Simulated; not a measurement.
# BeTl: a trial structure relaxed

Where does this trial cell of BeTl go when cell and atoms are let free?

Program: an electronic-structure code. Level of theory: DFT PBE, scalar-relativistic, plane waves, PAW. These are calculated values, not measurements.

### Step 1. The structure to begin with

The structure is orthorhombic, space group Pmmn (No. 59). Conventional cell: a = 2.945 Å, b = 4.809 Å, c = 5.101 Å, α = 90.00°, β = 90.00°, γ = 90.00°. Be (site symmetry mm2) has 6 Be at 2.94 to 2.95 Å and 6 Tl at 2.94 to 2.95 Å as nearest neighbours. Tl (site symmetry mm2) is surrounded by 6 Tl at 2.94 to 2.95 Å and 6 Be at 2.94 to 2.95 Å.

As a file:

```
CELL_PARAMETERS angstrom
2.94499 0.00000 0.00000
0.00000 4.80917 0.00000
0.00000 0.00000 5.10088
ATOMIC_POSITIONS crystal
Be 0.50000 0.50000 0.91667
Be 0.00000 0.00000 0.08333
Tl 0.00000 0.50000 0.41667
Tl 0.50000 0.00000 0.58333
```

A structure generator made this guess: ordered superstructure of hcp (Pmmn, No. 59). Its size is a rough estimate.

### Step 2. The guess as it stands, on a coarse mesh

Input file input.yaml:

```yaml
crystal:
  lattice:
    - [2.94499296, 0.0, 0.0]
    - [0.0, 4.8091735, 0.0]
    - [0.0, 0.0, 5.10087744]
  atoms:
    - { symbol: Be, position: [0.5, 0.5, 0.91666667] }
    - { symbol: Be, position: [0.0, 0.0, 0.08333333] }
    - { symbol: Tl, position: [0.0, 0.5, 0.41666667] }
    - { symbol: Tl, position: [0.5, 0.0, 0.58333333] }
basis:
  ecutwfc: 420
kpoints:
  mp_grid: { grid: [6, 4, 4] }
hamiltonian:
  xc: pbe
scf:
  occupations: { method: gaussian, width: 0.1 }
  lower_state_search: "off"
output:
  forces: true
  stress: true
  eigenvalues: true
```

Launch:

```
$ dft run input.yaml --threads 1 --pin off --max-ram 2560MiB --backend cpu --events-out ev --progress --plain --runs-dir out
```

The program printed, shortened:

```text
Warning: RAYON_NUM_THREADS=1 ignored (pool sized by the plan → 1); use --threads N
[...]
Pseudopotentials: kind: paw
Pseudopotential: Be, paw, valence charge 2, recommended cutoff 420 eV (normal), Be.paw
Pseudopotential: Tl, paw, valence charge 13, recommended cutoff 420 eV (normal), Tl.paw
Functional definition: PBE
[...]
Crystal: 4 atoms, lattice volume = 72.244 Å³
Basis set: ecut = 420 eV, 1401 PW (Γ), exchange–correlation on 40×72×72 points (8 copies of the dense FFT grid, shifted against one another)
Bands: 19, of which v1, the nominal top of the filled ones, is band 15 counted from 1 (14 counted from 0)
Symmetry: 8 space group operations
Space group: Pmmn (ITA 59), of the structure as read, at distance tolerance 4.2e-5 Å
[...]
Entropy (-TS):   -0.008432 eV (-2.108 meV/atom)
Fermi energy:    10.674863 eV
[...]
--- Forces (eV/Å), atoms counted from 1 ---
  atom   1  Be     0.00000000     0.00000000     0.45296276
  atom   2  Be     0.00000000     0.00000000    -0.45296276
  atom   3  Tl     0.00000000     0.00000000    -1.26873508
  atom   4  Tl     0.00000000     0.00000000     1.26873508
[...]
--- Stress (GPa, compression-positive) ---
       16.399528       0.000000       0.000000
        0.000000      11.238526       0.000000
        0.000000       0.000000       0.354532
  P = ⅓ Tr σ = 9.3309 GPa (93.309 kbar)
--- Band table (eV; the first three rows and the last of 36) ---
  k-point 0: bands = ["-2.6744", "-2.2901", "-1.7140", "-1.7032", "-1.5247", "-1.4094", "-1.3696", "-1.0184", "-0.9920", "-0.5447", "-0.5122", "5.5373", "6.7670", "7.0193", "7.8299", "11.9886", "12.3695", "13.2521", "14.9933"]
[...]
```

It took 10 s on 1 thread of Intel Xeon at 2.50GHz (Skylake/Cascade Lake), shared host; peak memory 0.36 GiB.

The probe gives pressure 9.3 GPa, largest force 1.27 eV/Å, gap on this mesh none (metal). A cheap, loose relaxation comes first.

### Step 3. Rough relaxation on the coarse mesh

input.yaml, as its differences from that of step 2:

```diff
@@ -23 +23,6 @@
   eigenvalues: true
+relax:
+  adjacent_minimum: "off"
+  f_tol: 0.04
+  max_steps: 70
+  cell: { stress_tol: 0.4 }
```

Launch:

```
$ dft run input.yaml --threads 1 --pin off --max-ram 2560MiB --backend cpu --events-out ev --progress --plain --runs-dir out
```

The program printed:

```text
Warning: RAYON_NUM_THREADS=1 ignored (pool sized by the plan → 1); use --threads N
Engine: dft, x86_64-unknown-linux-gnu
Pseudopotentials: kind: paw
Pseudopotential: Be, paw, valence charge 2, recommended cutoff 420 eV (normal), Be.paw
Pseudopotential: Tl, paw, valence charge 13, recommended cutoff 420 eV (normal), Tl.paw
Functional definition: PBE
  parameter kappa = 0.804
  parameter beta = 0.06672455060314922
  exchange = pbe_x(kappa = kappa, mu = beta*pi^2/3)
  correlation = pbe_c(beta = beta)
Crystal: 4 atoms, lattice volume = 72.244 Å³
Basis set: ecut = 420 eV, 1401 PW (Γ), exchange–correlation on 40×72×72 points (8 copies of the dense FFT grid, shifted against one another)
Bands: 19, of which v1, the nominal top of the filled ones, is band 15 counted from 1 (14 counted from 0)
Symmetry: 8 space group operations
Space group: Pmmn (ITA 59), of the structure as read, at distance tolerance 4.2e-5 Å
k-points: 36 of 96
Non-local potential: Be, projectors of the file, l = 0: 2, l = 1: 2, l = 2: 1
Non-local potential: Tl, projectors of the file, l = 0: 2, l = 1: 2, l = 2: 2, l = 3: 1
PAW form: soft (Blöchl's): semilocal exchange-correlation on the pseudo side does not see the compensation charge
PAW one-centre angular grid: Be, 110 points (default); XC on 64 Gauss nodes
PAW one-centre angular grid: Tl, 590 points (default); XC on 64 Gauss nodes
Initial density: superposition of atomic densities (neutral atoms: chi_scale 0, normalization atom), corrected by the library's trained network
Initial wavefunctions: pseudopotential atomic-orbital guess
Functional: x = pbe(κ = 0.804, μ = 0.2195149727645171), c = pbe(β = 0.06672455060314922)
SCF iter   1: F=—  HF=-23069.506129 eV  |F-HF|=—  |Δ(HF+E_count)|=         —  Δρ=1.78e-3  dr2=3.12e-3  ethr=1.77e-3  ⟨swp⟩=5.6  Hψ=3492  notcnv=0
preconditioner: auto → Kerker (q_TF=auto, 2.357 Å⁻¹)  [metal: Δε(μ)=0.014 eV  Ē_g=12.000 eV  σ=0.100 eV  W_gap=0.08  n_scr=10 (ndim 8)  ℏωp=23.9 eV  f_vac=0.000  D(μ)=1.69/eV (n_scr^D=8)]
SCF iter   2: F=—  HF=-23069.506338 eV  |F-HF|=—  |Δ(HF+E_count)|=   2.09e-4  Δρ=1.14e-3  dr2=1.32e-3  ethr=1.04e-5  ⟨swp⟩=2.1  Hψ=1271  notcnv=0
SCF iter   3: F=—  HF=-23069.506194 eV  |F-HF|=—  |Δ(HF+E_count)|=   1.44e-4  Δρ=1.93e-4  dr2=3.76e-5  ethr=4.40e-6  ⟨swp⟩=2.6  Hψ=1058  notcnv=0
SCF iter   4: F=—  HF=-23069.506211 eV  |F-HF|=—  |Δ(HF+E_count)|=   1.64e-5  Δρ=7.86e-5  dr2=4.05e-6  ethr=1.25e-7  ⟨swp⟩=2.2  Hψ=1190  notcnv=0
SCF iter   5: F=—  HF=-23069.506211 eV  |F-HF|=—  |Δ(HF+E_count)|=   8.52e-7  Δρ=1.79e-5  dr2=2.14e-7  ethr=1.35e-8  ⟨swp⟩=2.3  Hψ=954  notcnv=0
SCF iter   6: F=-23069.506211 eV  HF=-23069.506211 eV  |F-HF|=2.98e-10  |Δ(HF+E_count)|=   6.98e-8  Δρ=3.20e-6  dr2=8.18e-9  ethr=3.33e-10  ⟨swp⟩=5.1  Hψ=2757  notcnv=0
SCF 1 converged in 6 iterations: F = -23069.506211 eV  dr2 = 8.18e-9
relax step   1: F+E_penalty+E_count = -23069.50621143 eV  Δ(F+E_penalty+E_count) = +0.000e0 eV  max|allowed force component| = 1.269e0 eV/Å  Δτ_max = 0.0000 Å  P = +9.331 GPa  Ω = 72.244 Å³  (6 SCF iters, dr2 threshold 1.00e-7 eV, accepted)
Crystal: 4 atoms, lattice volume = 78.104 Å³
Basis set: ecut = 420 eV, 1519 PW (Γ), exchange–correlation on 40×72×72 points (8 copies of the dense FFT grid, shifted against one another)
Initial density: handed on by an earlier stage of this run
Initial wavefunctions: those handed on with the density
iter 1 solved again at ethr=1.26e-4 eV; its pass at ethr=3.10e-3 eV (dr2=3.78e-2 eV) is discarded
SCF iter   1: F=—  HF=-23070.109044 eV  |F-HF|=—  |Δ(HF+E_count)|=         —  Δρ=7.42e-3  dr2=3.78e-2  ethr=1.26e-4  ⟨swp⟩=1.0  Hψ=4490  notcnv=0
preconditioner: auto → Kerker (q_TF=auto, 2.326 Å⁻¹)  [metal: Δε(μ)=0.029 eV  Ē_g=11.616 eV  σ=0.100 eV  W_gap=0.16  n_scr=10 (ndim 8)  ℏωp=23.0 eV  f_vac=0.000  D(μ)=2.40/eV (n_scr^D=10)]
SCF iter   2: F=—  HF=-23070.103255 eV  |F-HF|=—  |Δ(HF+E_count)|=   5.79e-3  Δρ=4.23e-3  dr2=1.32e-2  ethr=1.26e-4  ⟨swp⟩=1.0  Hψ=684  notcnv=0
SCF iter   3: F=—  HF=-23070.100387 eV  |F-HF|=—  |Δ(HF+E_count)|=   2.87e-3  Δρ=5.22e-4  dr2=3.54e-4  ethr=4.40e-5  ⟨swp⟩=2.0  Hψ=806  notcnv=0
SCF iter   4: F=—  HF=-23070.100461 eV  |F-HF|=—  |Δ(HF+E_count)|=   7.43e-5  Δρ=1.61e-4  dr2=2.60e-5  ethr=1.18e-6  ⟨swp⟩=2.7  Hψ=1120  notcnv=0
SCF iter   5: F=—  HF=-23070.100458 eV  |F-HF|=—  |Δ(HF+E_count)|=   3.40e-6  Δρ=2.84e-5  dr2=6.72e-7  ethr=8.66e-8  ⟨swp⟩=2.3  Hψ=976  notcnv=0
SCF iter   6: F=-23070.100458 eV  HF=-23070.100458 eV  |F-HF|=3.49e-10  |Δ(HF+E_count)|=   4.34e-8  Δρ=1.03e-5  dr2=7.16e-8  ethr=1.33e-9  ⟨swp⟩=5.0  Hψ=2893  notcnv=0
SCF 2 converged in 6 iterations: F = -23070.100458 eV  dr2 = 7.16e-8
relax step   2: F+E_penalty+E_count = -23070.10045793 eV  Δ(F+E_penalty+E_count) = -5.942e-1 eV  max|allowed force component| = 5.564e-1 eV/Å  Δτ_max = 0.1412 Å  P = +1.210 GPa  Ω = 78.104 Å³  energy of the carried Pulay correction = -1.917e-3 eV  (6 SCF iters, dr2 threshold 4.00e-7 eV, accepted)
Crystal: 4 atoms, lattice volume = 77.952 Å³
iter 1 solved again at ethr=8.57e-5 eV; its pass at ethr=3.10e-3 eV (dr2=2.57e-2 eV) is discarded
SCF iter   1: F=—  HF=-23070.357522 eV  |F-HF|=—  |Δ(HF+E_count)|=         —  Δρ=6.46e-3  dr2=2.59e-2  ethr=8.57e-5  ⟨swp⟩=1.0  Hψ=4515  notcnv=0
preconditioner: auto → Kerker (q_TF=auto, 2.327 Å⁻¹)  [metal: Δε(μ)=0.071 eV  Ē_g=11.398 eV  σ=0.100 eV  W_gap=0.35  n_scr=10 (ndim 8)  ℏωp=23.0 eV  f_vac=0.000  D(μ)=2.19/eV (n_scr^D=10)]
SCF iter   2: F=—  HF=-23070.352587 eV  |F-HF|=—  |Δ(HF+E_count)|=   4.94e-3  Δρ=3.66e-3  dr2=9.03e-3  ethr=8.57e-5  ⟨swp⟩=1.0  Hψ=684  notcnv=0
SCF iter   3: F=—  HF=-23070.350406 eV  |F-HF|=—  |Δ(HF+E_count)|=   2.18e-3  Δρ=4.46e-4  dr2=2.59e-4  ethr=3.01e-5  ⟨swp⟩=2.0  Hψ=798  notcnv=0
SCF iter   4: F=—  HF=-23070.350454 eV  |F-HF|=—  |Δ(HF+E_count)|=   4.77e-5  Δρ=1.23e-4  dr2=1.18e-5  ethr=8.63e-7  ⟨swp⟩=2.5  Hψ=1040  notcnv=0
SCF iter   5: F=—  HF=-23070.350452 eV  |F-HF|=—  |Δ(HF+E_count)|=   1.30e-6  Δρ=2.55e-5  dr2=4.84e-7  ethr=3.93e-8  ⟨swp⟩=2.2  Hψ=917  notcnv=0
SCF iter   6: F=-23070.350452 eV  HF=-23070.350452 eV  |F-HF|=2.11e-9  |Δ(HF+E_count)|=   3.64e-8  Δρ=6.32e-6  dr2=2.70e-8  ethr=1.33e-9  ⟨swp⟩=5.1  Hψ=2926  notcnv=0
SCF 3 converged in 6 iterations: F = -23070.350452 eV  dr2 = 2.70e-8
relax step   3: F+E_penalty+E_count = -23070.35045235 eV  Δ(F+E_penalty+E_count) = -2.500e-1 eV  max|allowed force component| = 2.600e-1 eV/Å  Δτ_max = 0.1415 Å  P = +0.034 GPa  Ω = 77.952 Å³  energy of the carried Pulay correction = -1.869e-3 eV  (6 SCF iters, dr2 threshold 4.00e-7 eV, accepted)
[... from here on, the SCF cycles and remarks between the steps are left out ...]
relax step   4: F+E_penalty+E_count = -23070.48061200 eV  Δ(F+E_penalty+E_count) = -1.302e-1 eV  max|allowed force component| = 2.673e-1 eV/Å  Δτ_max = 0.1260 Å  P = -0.123 GPa  Ω = 76.588 Å³  energy of the carried Pulay correction = -1.435e-3 eV  (5 SCF iters, dr2 threshold 4.00e-7 eV, accepted)
relax step   5: F+E_penalty+E_count = -23070.60933965 eV  Δ(F+E_penalty+E_count) = -1.287e-1 eV  max|allowed force component| = 6.563e-2 eV/Å  Δτ_max = 0.1372 Å  P = +1.013 GPa  Ω = 74.965 Å³  energy of the carried Pulay correction = -9.088e-4 eV  (6 SCF iters, dr2 threshold 4.00e-7 eV, accepted)
relax step   6: F+E_penalty+E_count = -23070.66113819 eV  Δ(F+E_penalty+E_count) = -5.180e-2 eV  max|allowed force component| = 1.292e-1 eV/Å  Δτ_max = 0.0944 Å  P = +0.846 GPa  Ω = 75.639 Å³  energy of the carried Pulay correction = -1.129e-3 eV  (6 SCF iters, dr2 threshold 4.00e-7 eV, accepted)
relax step   7: F+E_penalty+E_count = -23070.67512861 eV  Δ(F+E_penalty+E_count) = -1.399e-2 eV  max|allowed force component| = 1.063e-1 eV/Å  Δτ_max = 0.0174 Å  P = -1.406 GPa  Ω = 78.731 Å³  energy of the carried Pulay correction = -2.113e-3 eV  (5 SCF iters, dr2 threshold 4.00e-7 eV, accepted)
relax step   8: F+E_penalty+E_count = -23070.69740753 eV  Δ(F+E_penalty+E_count) = -2.228e-2 eV  max|allowed force component| = 1.030e-1 eV/Å  Δτ_max = 0.0485 Å  P = -0.485 GPa  Ω = 77.063 Å³  energy of the carried Pulay correction = -1.587e-3 eV  (5 SCF iters, dr2 threshold 4.00e-7 eV, accepted)
relax step   9: F+E_penalty+E_count = -23070.69961555 eV  Δ(F+E_penalty+E_count) = -2.208e-3 eV  max|allowed force component| = 6.754e-2 eV/Å  Δτ_max = 0.0344 Å  P = -0.276 GPa  Ω = 76.825 Å³  energy of the carried Pulay correction = -1.511e-3 eV  (5 SCF iters, dr2 threshold 4.00e-7 eV, accepted)
relax step  10: F+E_penalty+E_count = -23070.70103994 eV  Δ(F+E_penalty+E_count) = -1.424e-3 eV  max|allowed force component| = 7.889e-3 eV/Å  Δτ_max = 0.0195 Å  P = +0.056 GPa  Ω = 76.393 Å³  energy of the carried Pulay correction = -1.372e-3 eV  (5 SCF iters, dr2 threshold 4.00e-7 eV, accepted)
Basis set: ecut = 420 eV, 1499 PW (Γ), exchange–correlation on 48×80×60 points (8 copies of the dense FFT grid, shifted against one another)
Initial wavefunctions: pseudopotential atomic-orbital guess (no wavefunctions were taken with the density)
iter 1 solved again at ethr=2.25e-7 eV; its pass at ethr=3.10e-3 eV (dr2=6.76e-5 eV) is discarded
SCF iter   1: F=—  HF=-23070.707569 eV  |F-HF|=—  |Δ(HF+E_count)|=         —  Δρ=2.17e-4  dr2=7.28e-6  ethr=2.25e-7  ⟨swp⟩=3.1  Hψ=5331  notcnv=0
preconditioner: auto → none  [insulator: Δε(μ)=0.132 eV  Ē_g=11.658 eV  σ=0.100 eV  W_gap=0.56  n_scr=16 (ndim 8)  ℏωp=23.3 eV  f_vac=0.000  D(μ)=0.71/eV (n_scr^D=2)  ε∞_Penn≈5.0]
SCF iter   2: F=—  HF=-23070.707516 eV  |F-HF|=—  |Δ(HF+E_count)|=   5.27e-5  Δρ=1.00e-4  dr2=1.13e-6  ethr=2.43e-8  ⟨swp⟩=2.0  Hψ=1163  notcnv=0
SCF iter   3: F=—  HF=-23070.707521 eV  |F-HF|=—  |Δ(HF+E_count)|=   4.62e-6  Δρ=3.16e-5  dr2=1.49e-7  ethr=3.78e-9  ⟨swp⟩=2.7  Hψ=1109  notcnv=0
SCF iter   4: F=—  HF=-23070.707522 eV  |F-HF|=—  |Δ(HF+E_count)|=   8.33e-7  Δρ=5.78e-6  dr2=1.23e-8  ethr=4.95e-10  ⟨swp⟩=2.0  Hψ=1226  notcnv=0
SCF iter   5: F=-23070.707522 eV  HF=-23070.707522 eV  |F-HF|=1.13e-10  |Δ(HF+E_count)|=   2.18e-8  Δρ=1.35e-6  dr2=1.27e-9  ethr=8.53e-12  ⟨swp⟩=4.1  Hψ=2489  notcnv=0
SCF 11 converged in 5 iterations: F = -23070.707522 eV  dr2 = 1.27e-9
relax step  11: F+E_penalty+E_count = -23070.70752178 eV  Δ(F+E_penalty+E_count) = -6.482e-3 eV  max|allowed force component| = 7.765e-3 eV/Å  Δτ_max = 0.0000 Å  P = +0.174 GPa  Ω = 76.393 Å³  stress off target by 2.83e-1 GPa  SCF on the basis re-selected at this cell (its energy is not comparable with the rows above)  (5 SCF iters)
basis re-selected at this cell: Δ(F+E_penalty+E_count) = -6.482e-3 eV, ΔP = +0.117 GPa vs the last step (what re-selecting the basis moved, of the pressure what is left beyond the Pulay correction that the steps carried, after the strain that the cell walked since its last selection, with what the two solves' SCF thresholds leave and, on support functions, any second-order correction that the steps lacked; it is no measure of the basis error at this ecutwfc). The dense FFT grid was sized anew with the basis: this SCF ran on 24×40×30 points, the steps before it on 20×36×36, so part of this shift can come from that change (see relax.cell in the input reference). This SCF's stress stands 2.83e-1 GPa from its target on what of the cell is left free (relax.cell.stress_tol is 4.00e-1 GPa) and its largest allowed force component is 7.77e-3 eV/Å (relax.f_tol is 4.00e-2 eV/Å): within both
SCF converged after 5 iterations
Free energy (F): -23070.707522 eV
Harris-Foulkes:  -23070.707522 eV  (|F-HF|=1.13e-10)
Internal energy: -23070.703955 eV  (E = F + TS)
E sigma→0 (E₀):  -23070.705738 eV
Entropy (-TS):   -0.003567 eV (-0.892 meV/atom)
Fermi energy:    9.518853 eV
--- Per-component energies (eV) ---
  E_band       = 12.438461
  E_kinetic    = 703.064969
  E_local      = -1972.187754  (includes V_loc(G=0)·N_el)
  E_nonlocal   = 642.376290
  E_hartree    = 756.740519
  E_xc         = -497.000715
  E_vxc        = -321.422024  (∫ρ·V_xc dr)
  E_paw        = -20450.088299  (= ΣΔE_a)
  E_vpaw       = -552.874071  (= ΣTr[D̂ρ^β])
  E_aug_tail   = 0.000066  (compensation charges beyond the density's cutoff)
  E_ewald      = -2253.609031
  E_smearing   = -0.003567  (= −TS)
  E_closure    = 0.000000  (closes the sum)
  Σ components = -23070.707522   (vs F -23070.707522, Δ=0.00e0)
--- Forces (eV/Å), atoms counted from 1 ---
  atom   1  Be     0.00000000    -0.00000000    -0.00743906
  atom   2  Be     0.00000000     0.00000000     0.00743906
  atom   3  Tl     0.00000000     0.00000000     0.00776524
  atom   4  Tl     0.00000000    -0.00000000    -0.00776524
  max |Σ_I F_I| component: 2.60e-18 eV/Å
--- Stress (GPa, compression-positive) ---
        0.067868       0.000000       0.000000
        0.000000       0.282697      -0.000000
        0.000000      -0.000000       0.170410
  P = ⅓ Tr σ = 0.1737 GPa (1.737 kbar)
--- Band table (eV; the first three rows and the last of 36) ---
  k-point 0: bands = ["-2.6492", "-2.4318", "-2.2527", "-2.0888", "-2.0851", "-1.9789", "-1.9016", "-1.9003", "-1.8582", "-1.6553", "-0.8620", "3.5858", "5.5673", "7.7838", "8.4587", "11.9933", "12.6945", "13.0593", "13.0694"]
  k-point 1: bands = ["-2.6426", "-2.4370", "-2.1739", "-2.0906", "-2.0612", "-1.9718", "-1.9639", "-1.9149", "-1.8858", "-1.6608", "-0.3938", "3.2300", "5.7274", "6.2206", "8.4370", "10.7789", "13.0649", "13.3751", "15.5556"]
  k-point 2: bands = ["-2.6355", "-2.4436", "-2.0778", "-2.0769", "-2.0595", "-2.0387", "-1.9645", "-1.9229", "-1.9196", "-1.6665", "0.4994", "2.0327", "5.7736", "6.8865", "7.6761", "8.5002", "14.8419", "15.4315", "16.1698"]
  k-point 35: bands = ["-2.4188", "-2.4188", "-2.3234", "-2.3234", "-1.9777", "-1.9777", "-1.9082", "-1.9082", "-1.5972", "-1.5972", "4.9964", "4.9964", "6.6308", "6.6308", "7.2232", "7.2232", "8.7721", "8.7721", "14.3858"]
--- Relaxed structure (10 steps of the walk, 10 accepted, 1 SCFs on fresh bases) ---
  F+E_penalty+E_count = -23070.70752178 eV   max|allowed force component| = 7.765e-3 eV/Å   (the final SCF, on the basis selected at the relaxed cell)
  cell:  # Å, volume = 76.3926 Å³
    - [3.200062510838365, 0.0, 0.0]
    - [0.0, 5.5350319116133075, 0.0]
    - [0.0, 0.0, 4.312934677487029]
  atoms:
    - { symbol: Be, position: [0.5, 0.49999999999999994, 0.8526093431283422] }
    - { symbol: Be, position: [-2.043648714260462e-36, 1.40164516945694e-34, 0.14739065687165762] }
    - { symbol: Tl, position: [-2.043648714260462e-36, 0.49999999999999994, 0.350609782051066] }
    - { symbol: Tl, position: [0.5, -2.002350242081343e-35, 0.6493902179489338] }
```

It took 1.7 min on 1 thread of Intel Xeon at 2.50GHz (Skylake/Cascade Lake), shared host; peak memory 0.38 GiB.

Relaxation path:

```csv
step,E - E(step 1) (eV/cell),largest force component (eV/Å),pressure (GPa),volume (Å³)
1,0.0000,1.2687,9.33,72.24
2,-0.5942,0.5564,1.21,78.10
3,-0.8442,0.2600,0.03,77.95
4,-0.9744,0.2673,-0.12,76.59
5,-1.1031,0.0656,1.01,74.96
6,-1.1549,0.1292,0.85,75.64
7,-1.1689,0.1063,-1.41,78.73
8,-1.1912,0.1030,-0.49,77.06
9,-1.1934,0.0675,-0.28,76.83
10,-1.1948,0.0079,0.06,76.39
11,-1.2013,0.0078,0.17,76.39
```

Step 1 is the start. Step 11 repeats the geometry before it on a plane-wave basis chosen anew for that cell, so its energy need not be comparable with the rows above.

|  | before | after | change |
| --- | --- | --- | --- |
| a (Å) | 2.945 | 3.200 | +8.7 % |
| b (Å) | 4.809 | 5.535 | +15.1 % |
| c (Å) | 5.101 | 4.313 | -15.4 % |
| volume (Å³/atom) | 18.06 | 19.10 | +5.7 % |
| shortest distance (Å) | 2.945 | 2.678 | -9.1 % |
| space group (0.01 Å) | Pmmn | Pmmn | same |

Forces and stress were held to the start's 8 operations: a distortion of lower symmetry was not tested.

(Continued in part 2 of 3.)
